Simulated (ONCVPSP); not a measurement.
# Pseudopotential generation for gallium: ONCV, PBE

Do these settings give a usable potential? It is generated, then checked for transferability, scattering, ghosts and hardness.

Program: ONCVPSP 4.0.1.1 (patched build). Reference atom: PBE, scalar-relativistic, spherical and spin-unpolarised. All values are calculated.

## 1. The design

Typed settings, in words:

```
element                 : gallium (Ga, Z = 31)
type                    : optimised norm-conserving Vanderbilt (ONCV)
frozen core             : [Ar]
valence charge          : 13
reference configuration : 3d10 4s2 4p1
partial waves           : 4s: rc 1.60 bohr, ncon 3, nbas 6, qcut 3.1 1/bohr, 2 projectors, debl 0.8 Ha; 4p: rc 2.75 bohr, ncon 4, nbas 8, qcut 3.6 1/bohr, 2 projectors, debl 2.3 Ha; 3d: rc 0.75 bohr, ncon 5, nbas 9, qcut 21 1/bohr, 2 projectors, debl 3.8 Ha
local potential         : polynomial inside 0.60 bohr (lpopt 5, dvloc0 2 Ha)
core correction         : Teter function, fcfact 1.75, rcfact 1.4
```

The outer shells as boxes (Hund's rule for the drawing; the calculation is spin-unpolarised):

```
[Ar] core
3d [↑↓][↑↓][↑↓][↑↓][↑↓]
4s [↑↓]
4p [↑ ][  ][  ]
```

The nodes and maxima of the atom's own shells, from an earlier all-electron run, set the scale for the radii.

All-electron outer shells of the reference configuration (PBE, scalar-relativistic, ld1.x):

```json
{"shell": "3s", "level (eV)": "-148.13", "outermost node (bohr)": "0.27", "outermost maximum (bohr)": "0.56"}
{"shell": "3p", "level (eV)": "-98.86", "outermost node (bohr)": "0.24", "outermost maximum (bohr)": "0.56"}
{"shell": "3d", "level (eV)": "-19.15", "outermost node (bohr)": "–", "outermost maximum (bohr)": "0.53"}
{"shell": "4s", "level (eV)": "-8.95", "outermost node (bohr)": "0.81", "outermost maximum (bohr)": "1.90"}
{"shell": "4p", "level (eV)": "-2.58", "outermost node (bohr)": "0.87", "outermost maximum (bohr)": "2.53"}
```

## 2. Generation

Ga.dat reads:

```
# ATOM AND REFERENCE CONFIGURATION
# atsym  z   nc   nv     iexc    psfile
  Ga 31.00    5    3        4      upf
#
#   n    l    f
    1    0    2.00
    2    0    2.00
    2    1    6.00
    3    0    2.00
    3    1    6.00
    3    2   10.00
    4    0    2.00
    4    1    1.00
#
# PSEUDOPOTENTIAL AND OPTIMIZATION
# lmax
    2
#
#   l,   rc,      ep,       ncon, nbas, qcut
    0    1.60    0.00    3    6    3.10
    1    2.75    0.00    4    8    3.60
    2    0.75    0.00    5    9   21.00
#
# LOCAL POTENTIAL
# lloc, lpopt,  rc(5),   dvloc0
    4    5    0.60    2.00
#
# VANDERBILT-KLEINMAN-BYLANDER PROJECTORs
# l, nproj, debl
    0    2    0.80
    1    2    2.30
    2    2    3.80
#
# MODEL CORE CHARGE
# icmod, fcfact, rcfact
    3    1.75    1.40
#
# LOG DERIVATIVE ANALYSIS
# epsh1, epsh2, depsh
   -2.00    5.00    0.02
#
# OUTPUT GRID
# rlmax, drl
    6.00    0.01
#
# TEST CONFIGURATIONS
# ncnf
    4
# nvcnf
#   n    l    f
    3
    3    2   10.00
    4    0    2.00
    4    1    0.00
#
    3
    3    2   10.00
    4    0    1.00
    4    1    0.00
#
    3
    3    2   10.00
    4    0    0.00
    4    1    0.00
#
    3
    3    2   10.00
    4    0    1.00
    4    1    2.00
#
```

Launch:

```
$ oncvpsp.x < Ga.dat > Ga.out
```

What the program wrote to Ga.out (without the consistency checks and plot data):

```text
ONCVPSP  (Optimized Norm-Conservinng Vanderbilt PSeudopotential)
scalar-relativistic version 4.0.1.1, modified

#   n    l    f        energy (Ha)
    1    0    2.00    -3.7594425E+02
    2    0    2.00    -4.6389588E+01
    2    1    6.00    -4.0381495E+01
    3    0    2.00    -5.4435284E+00
    3    1    6.00    -3.6330117E+00
    3    2   10.00    -7.0391502E-01
    4    0    2.00    -3.2885947E-01
    4    1    1.00    -9.4783800E-02

Reference configufation results
  iterations    31
  all-electron total energy (Ha)   -1.94393780D+03

Begin loop to  construct optimized pseudo wave functions
and semi-local pseudopoentials for all angular momenta

   Wellstate for l =  0  n =  5
     eigenvalue =   0.4711
     asymptotic potential =   0.9711
     half-point radius =  4.6499

Calculating optimized projector #   1

 for l=   0

    Fraction of norm inside rc  0.207285
    Optimizing pswf for qcut=   3.10 a_B^-1,  ecut=   4.81 Ha
    Residual kinetic energy error=  7.57D-03 Ha

    Energy error per electron        Cutoff
         Ha          eV             Ha
         0.01000     0.27211        4.45
         0.00100     0.02721       15.04
         0.00010     0.00272       33.06
         0.00001     0.00027       55.09

Calculating optimized projector #   2

 for l=   0

    Fraction of norm inside rc  0.118328
    Optimizing pswf for qcut=   3.10 a_B^-1,  ecut=   4.81 Ha
    Residual kinetic energy error=  9.37D-03 Ha

    Energy error per electron        Cutoff
         Ha          eV             Ha
         0.01000     0.27211        4.74
         0.00100     0.02721       20.25
         0.00010     0.00272       52.06
         0.00001     0.00027       98.79

   Wellstate for l =  1  n =  7
     eigenvalue =   2.2052
     asymptotic potential =   2.7052
     half-point radius =  5.4730

Calculating optimized projector #   1

 for l=   1

    Fraction of norm inside rc  0.388932
    Optimizing pswf for qcut=   3.60 a_B^-1,  ecut=   6.50 Ha
    Residual kinetic energy error=  9.39D-06 Ha

    Energy error per electron        Cutoff
         Ha          eV             Ha
         0.01000     0.27211        1.32
         0.00100     0.02721        2.17
         0.00010     0.00272        3.22
         0.00001     0.00027        6.86

Calculating optimized projector #   2

 for l=   1

    Fraction of norm inside rc  0.168059
    Optimizing pswf for qcut=   3.60 a_B^-1,  ecut=   6.50 Ha
    Residual kinetic energy error=  7.15D-04 Ha

    Energy error per electron        Cutoff
         Ha          eV             Ha
         0.01000     0.27211        4.32
         0.00100     0.02721        6.37
         0.00010     0.00272       20.87
         0.00001     0.00027       34.72

   Wellstate for l =  2  n =  5
     eigenvalue =   3.0961
     asymptotic potential =   3.5961
     half-point radius =  2.6267

Calculating optimized projector #   1

 for l=   2

    Fraction of norm inside rc  0.544862
    Optimizing pswf for qcut=  21.00 a_B^-1,  ecut= 220.53 Ha
    Residual kinetic energy error=  1.36D-05 Ha

    Energy error per electron        Cutoff
         Ha          eV             Ha
         0.01000     0.27211      149.90
         0.00100     0.02721      179.20
         0.00010     0.00272      201.60
         0.00001     0.00027      230.77

Calculating optimized projector #   2

 for l=   2

    Fraction of norm inside rc  0.047457
    Optimizing pswf for qcut=  21.00 a_B^-1,  ecut= 220.53 Ha
    Residual kinetic energy error=  6.28D-06 Ha

    Energy error per electron        Cutoff
         Ha          eV             Ha
         0.01000     0.27211      128.22
         0.00100     0.02721      165.15
         0.00010     0.00272      193.41
         0.00001     0.00027      216.00

Construct Vanderbilt / Kleinmman-Bylander projectors

B matrix Hermiticity error, ll=   0
   1   2    3.4416E-05

  Orthonormal projector coefficients  1.6024E+01  2.2377E+00

B matrix Hermiticity error, ll=   1
   1   2    4.8185E-05

  Orthonormal projector coefficients  7.4705E+00  3.8348E-01

B matrix Hermiticity error, ll=   2
   1   2   -5.6018E-04

  Orthonormal projector coefficients -2.4465E+01 -5.7799E+00

Model core correction analysis
  based on d2Exc/dn_idn_j

d2excae - all-electron derivatives

   -3.047205D-02   -5.957693D-03   -2.348697D-03
   -5.956985D-03   -3.252014D-02   -2.437352D-02
   -2.348232D-03   -2.437046D-02   -2.832252D-02

d2excps - pseudofunction derivatives with no core correction

   -4.952350D-02   -6.465813D-03   -2.499976D-03
   -6.464827D-03   -3.364062D-02   -2.464734D-02
   -2.499498D-03   -2.464486D-02   -2.834181D-02

rms 2nd derivative error    6.367675E-03

rmatch, rhocmatch    0.7841   15.3880

Teter function model core charge with specified parameters

d2excps - pseudofunction derivatives with core correction

   -4.231473D-02   -6.252784D-03   -2.430995D-03
   -6.251911D-03   -3.337630D-02   -2.455404D-02
   -2.430517D-03   -2.455147D-02   -2.830840D-02

rms 2nd derivative error    3.961412E-03

Pseudoatom total energy  -77.720936

Diagnostic tests using Vanderbilt-Kleinman-Bylander pseudopotentials
  1 or more projectors used as specified by nproj input data

   l    rcore       rmatch      e in        delta e   norm test  slope test

   0   1.6073972   1.6562013  -0.3288595   0.0000206   1.0000306   0.9997876
   0   1.6073972   1.6562013   0.4711405   0.0002863   1.0000347   1.0000347

   1   2.7538576   2.8374707  -0.0947838  -0.0000001   1.0000142   1.0000220
   1   2.7538576   2.8374707   2.2052162   0.0000229   1.0000750   1.0000750

   2   0.7519339   0.7747642  -0.7039150  -0.0000114   1.0001985   1.0001717
   2   0.7519339   0.7747642   3.0960850  -0.0001154   1.0006026   1.0006026

 Testing for bound ghosts
   n   l    E NL Schr. Eq   E Basis Diag.   E Cutoff

       0                      -10.430597     48.06  WARNING - GHOST(-)
   1   0       -0.328839       -0.309146     48.06

       1                       -0.866105     39.72  WARNING - GHOST(-)
   2   1       -0.094784       -0.090736     39.72

   3   2       -0.703926       -0.662672    782.91

 Testing for highly-localized positive-energy ghosts
       l    <radius>/rc     E Basis Diag.   E Cutoff

Test configuration 0

   n   l     f        eae           eps        diff
   1   0  2.0000 -375.94425129
   2   0  2.0000  -46.38958798
   2   1  6.0000  -40.38149478
   3   0  2.0000   -5.44352838
   3   1  6.0000   -3.63301169
   3   2 10.0000   -0.70391502   -0.70392645   -1.14D-05
   4   0  2.0000   -0.32885947   -0.32883888    2.06D-05
   4   1  1.0000   -0.09478380   -0.09478394   -1.37D-07

    Total energies and differences
      AE_ref= -1.94393780D+03  AE_tst= -1.94393780D+03  dif=  0.00D+00
      PS_ref= -7.77209357D+01  PS_tst= -7.77209357D+01  dif=  1.56D-13
      PSP excitation error= -1.56D-13

Test configuration 1

   n   l     f        eae           eps        diff
   1   0  2.0000 -376.25088414
   2   0  2.0000  -46.69347132
   2   1  6.0000  -40.68571976
   3   0  2.0000   -5.74784119
   3   1  6.0000   -3.93746457
   3   2 10.0000   -1.00775638   -1.00706788    6.88D-04
   4   0  2.0000   -0.60019325   -0.60041439   -2.21D-04

    Total energies and differences
      AE_ref= -1.94393780D+03  AE_tst= -1.94372876D+03  dif=  2.09D-01
      PS_ref= -7.77209357D+01  PS_tst= -7.75118223D+01  dif=  2.09D-01
      PSP excitation error= -7.61D-05

Test configuration 2

   n   l     f        eae           eps        diff
   1   0  2.0000 -376.70002363
   2   0  2.0000  -47.13262576
   2   1  6.0000  -41.12570041
   3   0  2.0000   -6.19075951
   3   1  6.0000   -4.38038008
   3   2 10.0000   -1.44638641   -1.44226708    4.12D-03
   4   0  1.0000   -0.95804225   -0.95762549    4.17D-04

    Total energies and differences
      AE_ref= -1.94393780D+03  AE_tst= -1.94295231D+03  dif=  9.85D-01
      PS_ref= -7.77209357D+01  PS_tst= -7.67352586D+01  dif=  9.86D-01
      PSP excitation error= -1.87D-04

Test configuration 3

psatom: WARNING lschvkbb convergence error n,l,iter=   2   1   4
ea(ii),et,emin,emax -1.031105E-01 -1.134215E-01 -1.134215E-01 -1.134215E-01
run_config: WARNING for fully non-local PS atom, stg. 1
 WARNING no output for configuration 4

Test configuration 4

   n   l     f        eae           eps        diff
   1   0  2.0000 -376.01587995
   2   0  2.0000  -46.45782207
   2   1  6.0000  -40.44985786
   3   0  2.0000   -5.51466706
   3   1  6.0000   -3.70410928
   3   2 10.0000   -0.77302955   -0.77138460    1.64D-03
   4   0  1.0000   -0.36910737   -0.36866884    4.39D-04
   4   1  2.0000   -0.12305940   -0.12309658   -3.72D-05

    Total energies and differences
      AE_ref= -1.94393780D+03  AE_tst= -1.94369754D+03  dif=  2.40D-01
      PS_ref= -7.77209357D+01  PS_tst= -7.74808847D+01  dif=  2.40D-01
      PSP excitation error=  2.11D-04
```

It took 5.9 s on 1 thread of Neoverse-N1, shared host.

All-electron and pseudo partial waves u(r) = r·R(r), from the program's wave files:

| r (bohr) | 3d AE | 3d PS | 4p AE | 4p PS |
| --- | --- | --- | --- | --- |
| 0.138 | 0.2733 | 0.1548 | 0.1143 | 0.0046 |
| 0.275 | 0.7609 | 0.7116 | -0.0585 | 0.0182 |
| 0.413 | 1.0360 | 1.0831 | -0.1889 | 0.0406 |
| 0.550 | 1.0958 | 1.1072 | -0.1981 | 0.0708 |
| 0.688 | 1.0365 | 1.0363 | -0.1311 | 0.1080 |
| 0.825 | 0.9297 | 0.9295 | -0.0332 | 0.1505 |
| 0.963 | 0.8109 | 0.8107 | 0.0713 | 0.1976 |
| 1.100 | 0.6978 | 0.6977 | 0.1687 | 0.2467 |
| 1.238 | 0.5952 | 0.5950 | 0.2554 | 0.2968 |
| 1.375 | 0.5060 | 0.5059 | 0.3287 | 0.3453 |
| 1.513 | 0.4288 | 0.4287 | 0.3901 | 0.3913 |
| 1.650 | 0.3634 | 0.3633 | 0.4394 | 0.4330 |
| 1.788 | 0.3074 | 0.3074 | 0.4788 | 0.4699 |
| 1.925 | 0.2604 | 0.2604 | 0.5088 | 0.5008 |
| 2.062 | 0.2206 | 0.2206 | 0.5310 | 0.5253 |
| 2.200 | 0.1867 | 0.1866 | 0.5463 | 0.5432 |
| 2.338 | 0.1580 | 0.1579 | 0.5556 | 0.5544 |
| 2.475 | 0.1338 | 0.1338 | 0.5598 | 0.5595 |
| 2.613 | 0.1133 | 0.1133 | 0.5597 | 0.5596 |
| 2.750 | 0.0960 | 0.0960 | 0.5560 | 0.5560 |
| 2.888 | 0.0812 | 0.0812 | 0.5492 | 0.5492 |
| 3.025 | 0.0688 | 0.0688 | 0.5401 | 0.5401 |
| 3.162 | 0.0583 | 0.0583 | 0.5290 | 0.5290 |
| 3.300 | 0.0494 | 0.0494 | 0.5162 | 0.5162 |
| 3.438 | 0.0418 | 0.0418 | 0.5023 | 0.5023 |
| 3.575 | 0.0354 | 0.0354 | 0.4875 | 0.4875 |

Densities times 4π (e/bohr³); a dash where the program caps the true core:

| r (bohr) | pseudo valence | true core | model core |
| --- | --- | --- | --- |
| 0.138 | 12.63 | – | 25.61 |
| 0.413 | 68.91 | 71.69 | 17.11 |
| 0.688 | 22.87 | 25.88 | 7.376 |
| 0.963 | 7.359 | 5.309 | 1.878 |
| 1.238 | 2.695 | 0.9433 | 0.2249 |
| 1.513 | 1.239 | 0.1644 | 0.004898 |
| 1.788 | 0.6789 | 0.02909 | 0.0005331 |
| 2.062 | 0.4127 | 0.005298 | 8.435e-05 |
| 2.338 | 0.2623 | 0.0009738 | 2.164e-05 |
| 2.613 | 0.1703 | 0.0001834 | 5.488e-06 |
| 2.888 | 0.1117 | 3.509e-05 | 2.09e-06 |
| 3.162 | 0.07398 | 6.828e-06 | 6.795e-07 |
| 3.438 | 0.04921 | 1.382e-06 | 0 |

## 3. Transferability, from the output's test configurations

1 test gave no usable energy difference (3d10 4s0 4p0).

Energies count from the reference configuration 3d10 4s2 4p1; the error is all-electron less pseudo.

```tsv
valence configuration	charge	ΔE all-electron (eV)	error AE − PS (meV)
3d10 4s2 4p0	+1	5.688	-2.1
3d10 4s1 4p0	+2	26.817	-5.1
3d10 4s1 4p2	0	6.538	+5.7
```

## 4. Does it scatter like the atom?

Taken from the files of the generation run. The phase is arctan(r·R′/R) of the radial function R, unwrapped, with energies in Ha. A pole is an energy at which the radial function vanishes at the test radius. The pseudo phase is shifted by a multiple of π to meet the all-electron one at the reference energy. Levels narrower than the energy grid can be missing from the poles. The last column is the largest difference on the grid between −0.5 and +0.5 Ha.

| channel | radius (bohr) | reference (Ha) | poles AE | poles PS | window around the reference with phases within 0.05 rad (Ha) | largest difference near zero (rad) |
| --- | --- | --- | --- | --- | --- | --- |
| s | 1.63 | -0.33 | 3.37 | 3.19 | below 4.0 | 0.000 |
| p | 2.79 | -0.09 | 0.57, 3.74 | -0.86, 0.57, 3.70 | -0.8 to 4.8 | 0.001 |
| d | 0.76 | -0.70 | 4.17 | 4.17 | the whole range | 0.000 |

Phases (rad) along the scan:

| E (Ha) | p AE | p PS | d AE | d PS |
| --- | --- | --- | --- | --- |
| -1.98 | 1.333 | 4.474 | -0.608 | -0.608 |
| -1.62 | 1.295 | 4.436 | -0.745 | -0.745 |
| -1.26 | 1.234 | 4.375 | -0.865 | -0.865 |
| -0.90 | 1.115 | 4.244 | -0.967 | -0.967 |
| -0.54 | 0.771 | 0.772 | -1.055 | -1.055 |
| -0.18 | -0.584 | -0.584 | -1.130 | -1.130 |
| 0.18 | -1.342 | -1.342 | -1.194 | -1.194 |
| 0.54 | -1.557 | -1.557 | -1.250 | -1.250 |
| 0.90 | -1.694 | -1.694 | -1.299 | -1.299 |
| 1.26 | -1.875 | -1.876 | -1.342 | -1.342 |
| 1.62 | -2.459 | -2.462 | -1.380 | -1.380 |
| 1.98 | -4.028 | -4.029 | -1.415 | -1.415 |
| 2.34 | -4.437 | -4.438 | -1.446 | -1.446 |
| 2.70 | -4.566 | -4.567 | -1.474 | -1.474 |
| 3.06 | -4.633 | -4.635 | -1.500 | -1.500 |
| 3.42 | -4.679 | -4.681 | -1.524 | -1.524 |
| 3.78 | -4.716 | -4.721 | -1.547 | -1.547 |
| 4.14 | -4.752 | -4.761 | -1.569 | -1.569 |
| 4.50 | -4.792 | -4.813 | -1.589 | -1.589 |
| 4.86 | -4.849 | -4.908 | -1.609 | -1.609 |

## 5. Convergence and ghost test

Read off the output, the cutoffs (Ha) at which the residual kinetic energy of the hardest occupied pseudo-wave falls to 1 and 0.1 mHa per electron: 179 Ha and 202 Ha.

The program's own ghost test: GHOST(-) flagged for s at -283.8 eV, p at -23.6 eV; no localised positive-energy state flagged.

Cutoff (Ha) at which the first wave of each channel reaches a given error (Ha per electron):

| error | s | p | d |
| --- | --- | --- | --- |
| 1.0e-02 | 4.4 | 1.3 | 149.9 |
| 3.2e-03 | 6.4 | 1.7 | 165.5 |
| 1.0e-03 | 15.0 | 2.2 | 179.2 |
| 3.2e-04 | 28.5 | 2.6 | 191.1 |
| 1.0e-04 | 33.1 | 3.2 | 201.6 |
| 3.2e-05 | 45.3 | 5.3 | 211.7 |
| 1.0e-05 | 55.1 | 6.9 | 230.8 |

## 6. What came out

| quantity | value |
| --- | --- |
| cutoffs for 1 and 0.1 mHa per electron, occupied waves | 179 Ha and 202 Ha |
| bound ghosts | s at -283.83 eV, p at -23.57 eV |
| GHOST(+) flags | none at low energy |
| largest test error (AE − PS) | +5.7 meV, for 3d10 4s1 4p2 (1 test unsolved) |
| largest phase difference near zero energy, channels read | 0.001 rad |
| rms error of d²Exc/dn², without and with the model core | 6.37 and 3.96 mHa |

It has a bound ghost (s, p), a state that the atom doesn't have, and that rules the file out. By total energies transferability is good where solved: the largest error is 5.7 meV on 6.5 eV, for 3d10 4s1 4p2. Atomic tests can pass in spite of a ghost, since they solve only for the levels asked. Of the tests 1 gave no usable energy difference, which is a warning in itself. By its cutoff, 179 Ha for the looser tolerance, it is very hard. At the looser tolerance the 3d wave is the slowest; 4s needs 15 Ha. Near zero energy the phases of the channels with partial waves agree within 0.001 rad. The pseudo curves have a pole with no partner nearby in the atom's: p at -0.86 Ha. These are tests on the free atom; a crystal test is still owed.
